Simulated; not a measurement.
# Ge3H (quartet): from a generated start to a stationary point

Method: UKS PBE0/def2-TZVP; program: unnamed code, Gaussian basis.

### 1 The system as given

4 atoms, charge 0, spin multiplicity 4.

Atoms are counted from 1 here; the program's logs count them from 0.

Bond lengths: Ge1–Ge2 2.421 Å, Ge1–H4 1.626 Å, Ge2–Ge3 2.379 Å. Angles: Ge2–Ge1–H4 91.3°, Ge1–Ge2–Ge3 139.9°.

Geometry (Å):

| atom | x (Å) | y (Å) | z (Å) |
| --- | --- | --- | --- |
| Ge1 | -2.2426 | -0.3273 | -0.0023 |
| Ge2 | 0.0168 | 0.5434 | 0.0028 |
| Ge3 | 2.2655 | -0.2325 | -0.0005 |
| H4 | -2.8625 | 1.1764 | 0.0052 |

The start was built by rule and, where that kept it together, relaxed with GFN2-xTB. Sticks and bond lists go by distance. No spin-orbit coupling is included. 

### 2 Relaxation

Input file in.yaml:

```yaml
crystal:
  periodic: [false, false, false]
  atoms:
    - {symbol: Ge, position_ang: [-2.242603, -0.327267, -0.002315]}
    - {symbol: Ge, position_ang: [0.016844, 0.543442, 0.002787]}
    - {symbol: Ge, position_ang: [2.265479, -0.232498, -0.000545]}
    - {symbol: H, position_ang: [-2.862514, 1.176385, 0.005208]}
basis:
  gaussian: {orbitals: def2-TZVP}
magnetization: {spin_polarized: true, initial_magnetization: 3}
hamiltonian: {xc: pbe0}
relax: {f_tol: 0.004, max_steps: 80}
```

Started as:

```console
> dft run in.yaml --threads 1 --pin off --events-out ev --progress --plain --max-ram 2176MiB
```

What time and memory should one allow on 1 thread of Arm Neoverse V1, shared host?

About 4 min, with a peak of 0.53 GiB.
